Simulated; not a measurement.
# InSb (h-MgO (five-fold) type): maximally localised Wannier functions

Aim: build maximally localised Wannier functions for InSb (h-MgO (five-fold) type) from several sets of trial orbitals, and check spreads and centres, and how well the models interpolate the bands. The runs, in order: PBE, anion s p, 6×6×2; PBE, all s p, disentangled, 6×6×4; PBE, cation s and anion p, disentangled, 6×6×4; r2SCAN, all s p, disentangled, 6×6×4 (level, trial orbitals, Wannier mesh).

Computed with an electronic-structure code (plane waves, PAW, unless a step's input says otherwise).

1 further run of the same task is left out (it didn't finish).

## (1) Starting point

It takes space group P6_3/mmc (No. 194, hexagonal). The conventional cell has a = 5.030 Å, b = 5.030 Å, c = 6.206 Å, α = 90.00°, β = 90.00°, γ = 120.00°. In (site symmetry -6m2) has 5 Sb at 2.90 to 3.10 Å as nearest neighbours. Around Sb (site symmetry -6m2) lie 5 In at 2.90 to 3.10 Å.

Structure file:

```cif
data_structure
_symmetry_space_group_name_H-M 'P6_3/mmc'
_symmetry_Int_Tables_number 194
_cell_length_a 5.0296
_cell_length_b 5.0296
_cell_length_c 6.2058
_cell_angle_alpha 90.000
_cell_angle_beta 90.000
_cell_angle_gamma 120.000
_cell_volume 135.95
loop_
_atom_site_label
_atom_site_type_symbol
_atom_site_symmetry_multiplicity
_atom_site_Wyckoff_symbol
_atom_site_fract_x
_atom_site_fract_y
_atom_site_fract_z
_atom_site_occupancy
In1 In 2 c 0.33333 0.66667 0.25000 1
Sb1 Sb 2 d 0.66667 0.33333 0.25000 1
```

Cell and atoms come from an earlier r2SCAN relaxation. No run includes spin-orbit coupling, which matters for In, Sb.

## (2) PBE, anion s p, 6×6×2

The input, input.yaml:

```yaml
crystal:
  lattice:
    - [5.0295613216, 0.0, 0.0]
    - [-2.5147806608, 4.3557278744, 0.0]
    - [0.0, 0.0, 6.2057926258]
  atoms:
    - { symbol: In, position: [0.3333333333, 0.6666666667, 0.25] }
    - { symbol: In, position: [0.6666666667, 0.3333333333, 0.75] }
    - { symbol: Sb, position: [0.6666666667, 0.3333333333, 0.25] }
    - { symbol: Sb, position: [0.3333333333, 0.6666666667, 0.75] }
kpoints:
  mp_grid: { grid: [6, 6, 4] }
  band_path:
    path:
      - [[0.0, 0.0, 0.0], [0.5, 3.478887855739e-17, 0.0], [0.3333333333333, 0.3333333333333, 0.0], [0.0, 0.0, 0.0], [0.0, 0.0, 0.5], [0.5, 3.478887855739e-17, 0.5], [0.3333333333333, 0.3333333333333, 0.5], [0.0, 0.0, 0.5]]
      - [[0.5, 3.478887855739e-17, 0.5], [0.5, 3.478887855739e-17, 0.0]]
      - [[0.3333333333333, 0.3333333333333, 0.5], [0.3333333333333, 0.3333333333333, 0.0]]
    npoints: 10
hamiltonian:
  xc: pbe
scf:
  occupations: { method: fermi_dirac, width: 0.02 }
  n_extra_bands: 6
output:
  forces: false
  stress: false
  eigenvalues: true
  wannier:
    kmesh: [6, 6, 2]
    projections: [{ species: Sb, l: s, shell: 5 }, { species: Sb, l: p, shell: 5 }]
    minimise: true
    write_hr: true
    conv_tol: 1.0e-08
    max_iter: 3000
  write_density: true
  write_potential: true
  elf: true
  volumetric_format: npy
```

On the command line:

```sh
dft run input.yaml --threads 4 --pin off --max-ram 3686MiB --backend cpu --events-out ev --progress --plain --runs-dir out
```

Log:

```text
Warning: RAYON_NUM_THREADS=4 ignored (pool sized by the plan → 4); use --threads N
scf.n_extra_bands = 6 over 28 filled bands (N_el = 56.0): the run solves 34 bands
Engine: dft, aarch64-unknown-linux-gnu
Pseudopotentials: kind: paw
Pseudopotential: In, paw, valence charge 13, recommended cutoff 420 eV (normal), In.paw
Pseudopotential: Sb, paw, valence charge 15, recommended cutoff 420 eV (normal), Sb.paw
Functional definition: PBE
  parameter kappa = 0.804
  parameter beta = 0.06672455060314922
  exchange = pbe_x(kappa = kappa, mu = beta*pi^2/3)
  correlation = pbe_c(beta = beta)
Crystal: 4 atoms, lattice volume = 135.953 Å³
Basis set: ecut = 420 eV, 2703 PW (Γ)
Bands: 34, of which v1, the nominal top of the filled ones, is band 28 counted from 1 (27 counted from 0)
Symmetry: 24 space group operations
Space group: P63/mmc (ITA 194), of the structure as read, at distance tolerance 5.1e-5 Å
k-points: 21 of 144
Non-local potential: In, projectors of the file, l = 0: 2, l = 1: 2, l = 2: 2, l = 3: 2
Non-local potential: Sb, projectors of the file, l = 0: 2, l = 1: 2, l = 2: 2, l = 3: 2
PAW form: soft (Blöchl's): semilocal exchange-correlation on the pseudo side does not see the compensation charge
PAW one-centre angular grid: In, 590 points (default); XC on 64 Gauss nodes
PAW one-centre angular grid: Sb, 590 points (default); XC on 64 Gauss nodes
Initial density: superposition of atomic densities (neutral atoms: chi_scale 0, normalization atom), corrected by the library's trained network
Initial wavefunctions: pseudopotential atomic-orbital guess
Functional: x = pbe(κ = 0.804, μ = 0.2195149727645171), c = pbe(β = 0.06672455060314922)
SCF iter   1: F=—  HF=-24164.346163 eV  |F-HF|=—  |Δ(HF+E_count)|=         —  Δρ=1.50e-3  dr2=5.67e-3  ethr=1.77e-3  ⟨swp⟩=7.2  Hψ=3092  notcnv=0
preconditioner: auto → LDOS  [insulator: Δε(μ)=0.049 eV  Ē_g=13.083 eV  σ=0.020 eV  W_gap=0.52  n_scr=22 (ndim 8)  ℏωp=19.1 eV  f_vac=0.118  D(μ)=4.43/eV (n_scr^D=22)  ε∞_Penn≈3.1  β→1.0]
SCF iter   2: F=—  HF=-24164.341518 eV  |F-HF|=—  |Δ(HF+E_count)|=   4.65e-3  Δρ=1.08e-3  dr2=1.46e-3  ethr=1.01e-5  ⟨swp⟩=2.0  Hψ=1360  notcnv=0  defer=26
SCF iter   3: F=—  HF=-24164.341429 eV  |F-HF|=—  |Δ(HF+E_count)|=   8.88e-5  Δρ=8.14e-4  dr2=7.90e-4  ethr=2.61e-6  ⟨swp⟩=2.1  Hψ=1186  notcnv=0  defer=26
SCF iter   4: F=—  HF=-24164.341114 eV  |F-HF|=—  |Δ(HF+E_count)|=   3.16e-4  Δρ=1.73e-4  dr2=3.05e-5  ethr=1.41e-6  ⟨swp⟩=2.0  Hψ=1047  notcnv=0  defer=26
SCF iter   5: F=—  HF=-24164.341111 eV  |F-HF|=—  |Δ(HF+E_count)|=   2.48e-6  Δρ=4.99e-5  dr2=4.05e-6  ethr=5.44e-8  ⟨swp⟩=2.0  Hψ=1279  notcnv=0  defer=26
SCF iter   6: F=—  HF=-24164.341110 eV  |F-HF|=—  |Δ(HF+E_count)|=   1.51e-6  Δρ=1.80e-5  dr2=3.33e-7  ethr=7.23e-9  ⟨swp⟩=2.0  Hψ=1282  notcnv=0  defer=26
SCF iter   7: F=-24164.341110 eV  HF=-24164.341110 eV  |F-HF|=6.18e-8  |Δ(HF+E_count)|=   1.18e-7  Δρ=7.57e-6  dr2=6.98e-8  ethr=1.79e-10  ⟨swp⟩=7.4  Hψ=2489  notcnv=0
SCF 1 converged in 7 iterations: F = -24164.341110 eV  dr2 = 6.98e-8
NSCF: frozen V_eff on 93 k-points
NSCF: frozen V_eff on 18 k-points
WARN: eigensolver did not converge in 6 slots of this pass, the one above among them; of largest residual over every band (k=11): 1 band(s) unlocked (lowest unlocked band 33, counted from 0; max residual 9.56e-5 eV among the unlocked bands, 9.56e-5 eV over every band); of lowest unlocked band (k=6): band 32
the Wannier pass solved 18 of the 72 points of its mesh, and has the states at the others by symmetry: states obtained by the crystal's operations at points that were solved too leave a residual of 2.30e-13 eV (read by the count's bands and the next), within 8.33e-6 eV
NSCF: frozen V_eff on 18 k-points
the Wannier pass solved 18 of the 72 points of its mesh, and has the states at the others by symmetry: states obtained by the crystal's operations at points that were solved too leave a residual of 2.45e-13 eV (read by the count's bands and the next), within 8.33e-6 eV
SCF converged after 7 iterations
Free energy (F): -24164.341110 eV
Harris-Foulkes:  -24164.341110 eV  (|F-HF|=6.18e-8)
Internal energy: -24164.334706 eV  (E = F + TS)
E sigma→0 (E₀):  -24164.337908 eV
Entropy (-TS):   -0.006403 eV (-1.601 meV/atom)
Fermi energy:    7.383818 eV
--- Per-component energies (eV) ---
  E_band       = -519.337153
  E_kinetic    = 898.415957
  E_local      = -6383.910024  (includes V_loc(G=0)·N_el)
  E_nonlocal   = 1458.363306
  E_hartree    = 2746.336453
  E_xc         = -707.042121
  E_vxc        = -390.358603  (∫ρ·V_xc dr)
  E_paw        = -17459.628582  (= ΣΔE_a)
  E_vpaw       = -1594.499782  (= ΣTr[D̂ρ^β])
  E_aug_tail   = 0.000048  (compensation charges beyond the density's cutoff)
  E_ewald      = -4716.869745
  E_smearing   = -0.006403  (= −TS)
  E_closure    = -0.000000  (closes the sum)
  Σ components = -24164.341110   (vs F -24164.341110, Δ=0.00e0)
--- Band table (eV; the first three rows and the last of 21) ---
  k-point 0: bands = ["-21.2570", "-21.2556", "-21.2479", "-21.2479", "-21.2476", "-21.2476", "-21.2442", "-21.2442", "-21.2388", "-21.2388", "-7.2353", "-7.1343", "-7.1343", "-7.1337", "-7.1337", "-7.1127", "-7.0959", "-7.0959", "-7.0571", "-7.0571", "-3.3030", "-0.9770", "3.2407", "4.2068", "5.3488", "5.3488", "6.8514", "7.1577", "7.1577", "7.4305", "9.5884", "9.5884", "11.8007", "11.8007"]
  k-point 1: bands = ["-21.2565", "-21.2555", "-21.2481", "-21.2481", "-21.2481", "-21.2481", "-21.2430", "-21.2430", "-21.2393", "-21.2393", "-7.2144", "-7.1381", "-7.1381", "-7.1371", "-7.1371", "-7.1271", "-7.0865", "-7.0865", "-7.0606", "-7.0606", "-3.0890", "-1.5422", "3.5024", "5.2536", "5.3732", "5.5664", "5.5664", "6.8415", "6.8415", "9.2740", "9.6631", "9.6631", "11.1307", "11.1307"]
  k-point 2: bands = ["-21.2556", "-21.2556", "-21.2483", "-21.2483", "-21.2483", "-21.2483", "-21.2409", "-21.2409", "-21.2409", "-21.2409", "-7.1675", "-7.1675", "-7.1406", "-7.1406", "-7.1406", "-7.1406", "-7.0713", "-7.0713", "-7.0713", "-7.0713", "-2.4576", "-2.4576", "4.1919", "4.1919", "6.1505", "6.1505", "6.1505", "6.1505", "7.6744", "7.6744", "10.1876", "10.1876", "10.1876", "10.1876"]
  k-point 20: bands = ["-21.2552", "-21.2552", "-21.2484", "-21.2484", "-21.2481", "-21.2481", "-21.2415", "-21.2415", "-21.2413", "-21.2413", "-7.1560", "-7.1560", "-7.1454", "-7.1454", "-7.1122", "-7.1122", "-7.0799", "-7.0799", "-7.0777", "-7.0777", "-1.5730", "-1.5730", "1.2969", "1.2969", "4.4269", "4.4269", "7.8853", "7.8853", "9.8549", "9.8549", "10.6060", "10.6060", "11.0654", "11.0654"]
Wannier search: line search 1 of at most 3000: gauge-dependent spread (as the search counts it) 7.9132164 Å², largest recent change 9.7e-1 Å² and fall left 2.9e-2 Å² against conv_tol 1.0e-8 Å², 0 stops escaped
```

Run time: 15 s. Hardware: 4 threads of Arm Neoverse N1, shared host; peak memory 0.53 GiB.

The eigensolver's warning concerns residuals under 0.0001 eV, too small to move the results.

wannier.win, as written (k points left out):

```
! dft wannier90 interface
! projections by site (counted from 0) and shell: 2 5S, 3 5S, 2 5P, 3 5P
! states of the run's bands (counted from 1): 21-22, combinations of 23-30
! their least projectability: 0.7806
num_bands = 8
num_wann  = 8
num_iter  = 2000
conv_tol = 1e-8
conv_window = 5
guiding_centres = true
shell_list = 4 1
write_hr = true

begin unit_cell_cart
Ang
  5.029561321601596  0.0  0.0
  -2.514780660800798  4.355727874398617  0.0
  0.0  0.0  6.2057926258
end unit_cell_cart

begin atoms_frac
In  0.3333333333333333  0.6666666666666666  0.25
In  0.6666666666666666  0.3333333333333333  0.75
Sb  0.6666666666666666  0.3333333333333333  0.25
Sb  0.3333333333333333  0.6666666666666666  0.75
end atoms_frac

mp_grid = 6 6 2
```

wannier.win names the bands that the functions span: 21-22, combinations of 23-30 (counted from 1; 28 are filled by count, though the bands overlap). Combinations are drawn from entangled bands, so such a model needn't follow any one band.

The head of wannier.spreads.toml:

```toml
omega_i_ang2 = 20.181191664314838
omega_d_ang2 = 0.0857780836321725
omega_od_ang2 = 3.3124698550597245
omega_total_ang2 = 23.579439603006733
least_projectability = 0.7805651688796957
b_vectors_match_mmn = true
n_iter = 45
converged = true
rejected_fitted_steps = 3
```

The functions (centres in Å, on-site energies from the highest level of the last filled band):

| n | x | y | z | spread (Å²) | on-site (eV) | nearest atoms | distance (Å) |
| --- | --- | --- | --- | --- | --- | --- | --- |
| 1 | 3.359 | 1.939 | 1.551 | 2.601 | -5.407 | Sb3 | 0.97 |
| 2 | 0.844 | 2.417 | 4.654 | 2.601 | -5.407 | Sb4 | 0.97 |
| 3 | 2.515 | 1.452 | 1.551 | 3.988 | -2.942 | Sb3 | 0.00 |
| 4 | 1.671 | 1.939 | 1.551 | 2.601 | -5.407 | Sb3 | 0.97 |
| 5 | 2.515 | 0.477 | 1.551 | 2.601 | -5.407 | Sb3 | 0.97 |
| 6 | 0.000 | 2.904 | 4.654 | 3.988 | -2.942 | Sb4 | 0.00 |
| 7 | -0.844 | 2.417 | 4.654 | 2.601 | -5.407 | Sb4 | 0.97 |
| 8 | 0.000 | 3.878 | 4.654 | 2.601 | -5.407 | Sb4 | 0.97 |

The largest hoppings ⟨m, 0|H|n, R⟩, one of each Hermitian pair (signs follow the phases of the functions):

| m | n | R | distance (Å) | t (eV) |
| --- | --- | --- | --- | --- |
| 1 | 5 | 0 0 0 | 1.69 | 2.094 |
| 2 | 8 | 0 0 0 | 1.69 | -2.094 |
| 1 | 4 | 0 0 0 | 1.69 | 2.094 |
| 2 | 7 | 0 0 0 | 1.69 | 2.094 |
| 7 | 8 | 0 0 0 | 1.69 | 2.094 |
| 4 | 5 | 0 0 0 | 1.69 | -2.094 |
| 6 | 5 | 0 1 0 | 3.65 | -0.743 |
| 1 | 6 | 1 0 0 | 3.65 | 0.743 |

Interpolated bands at the corners of the path, eV from the highest level of the last filled band:

| point | e1 | e2 | e3 | e4 | e5 | e6 | e7 | e8 |
| --- | --- | --- | --- | --- | --- | --- | --- | --- |
| Γ | -11.19 | -8.86 | -4.64 | -2.54 | -2.54 | -0.73 | -0.73 | -0.45 |
| M | -10.11 | -9.20 | -5.49 | -4.85 | -3.53 | -3.47 | -2.33 | -1.40 |
| K | -9.61 | -9.61 | -5.09 | -5.09 | -4.34 | -2.95 | -2.95 | -2.12 |
| Γ | -11.19 | -8.86 | -4.64 | -2.54 | -2.54 | -0.73 | -0.73 | -0.45 |
| A | -10.34 | -10.34 | -3.53 | -3.53 | -1.73 | -1.73 | -1.73 | -1.73 |
| L | -9.59 | -9.59 | -6.35 | -6.35 | -2.62 | -2.62 | -0.87 | -0.87 |
| H | -9.46 | -9.46 | -6.59 | -6.59 | -3.46 | -3.46 | 0.00 | 0.00 |
| A | -10.34 | -10.34 | -3.53 | -3.53 | -1.73 | -1.73 | -1.73 | -1.73 |
| L | -9.59 | -9.59 | -6.35 | -6.35 | -2.62 | -2.62 | -0.87 | -0.87 |
| M | -10.11 | -9.20 | -5.49 | -4.85 | -3.53 | -3.47 | -2.33 | -1.40 |
| H | -9.46 | -9.46 | -6.59 | -6.59 | -3.46 | -3.46 | 0.00 | 0.00 |
| K | -9.61 | -9.61 | -5.09 | -5.09 | -4.34 | -2.95 | -2.95 | -2.12 |

Along the path each interpolated band stays within 0.02, 0.01, 0.69, 0.56, 0.18, 0.57, 0.41, 0.41 eV of the nearest computed level, from the lowest band up.

Density in a lattice plane of the grid's cell (edges 5.03 and 6.21 Å, at 0.333 of the third edge), which holds In and Sb.

Values in e/Å³, 12 rows by 10 columns:
```
 0.06  0.06  0.06  0.06  0.08  0.17  0.38  0.44  0.23  0.10
 0.11  0.11  0.11  0.11  0.15  0.53  3.07  4.11  1.05  0.21
 0.15  0.14  0.15  0.14  0.21  1.05  8.07 11.07  2.50  0.30
 0.11  0.11  0.11  0.11  0.15  0.53  3.07  4.11  1.05  0.21
 0.06  0.06  0.06  0.06  0.08  0.17  0.38  0.44  0.23  0.10
 0.04  0.04  0.04  0.04  0.06  0.11  0.19  0.21  0.14  0.07
 0.06  0.05  0.05  0.06  0.10  0.22  0.44  0.50  0.29  0.13
 0.11  0.08  0.08  0.10  0.19  0.56  3.09  4.52  0.98  0.26
 0.15  0.11  0.11  0.13  0.26  0.97 11.73 18.41  2.41  0.37
 0.11  0.08  0.08  0.10  0.19  0.56  3.09  4.52  0.98  0.26
 0.06  0.05  0.05  0.06  0.10  0.22  0.44  0.50  0.29  0.13
 0.04  0.04  0.04  0.04  0.06  0.11  0.19  0.21  0.14  0.07
```
Columns run along the first of these edges and rows up along the second, over one cell in 10 and 12 even steps from the bottom left corner. Atoms in the plane (fractional): In at (0.67, 0.75), Sb at (0.67, 0.25).

ELF in the same plane.

Ten even steps from ' ' (0.00) to '@' (0.57):
```
::::::----::::::::--================--::
====++++++++========--==========--====--
**##########****++======--::--========++
##%%%%%%%%%%%%##++====--..    ..======**
%%@@@@@@@@@@%%##++====::        --====**
##%%%%%%%%%%%%##++====--..    ..======**
**##########****++======--::--========++
====++++++++========--==========--====--
::::::----::::::::--================--::
................::--++##%%%%%%##**==--..
::............::--**%%@@@@@@@@@@@@##++--
==--::::::::--==**%%%%##******####%%%%**
**==------==++##@@%%##++==::--==**##@@%%
##++========**%%@@%%**--      ..==**%%@@
%%++======++**%%@@##++::        --**%%@@
##++========**%%@@%%**--      ..==**%%@@
**==------==++##@@%%##++==::--==**##@@%%
==--::::::::--==**%%%%##******####%%%%**
::............::--**%%@@@@@@@@@@@@##++--
................::--++##%%%%%%##**==--..
```
Columns run along the first of these edges and rows up along the second, over one cell in 20 and 20 even steps from the bottom left corner. Atoms in the plane (fractional): In at (0.67, 0.75), Sb at (0.67, 0.25).

Both are smooth fields of the valence electrons: close to the nuclei they are not physical.

The highest ELF values outside the cores: 0.62 on the Sb–In line, 1.3 Å from Sb.

(Continued in part 2 of 4.)
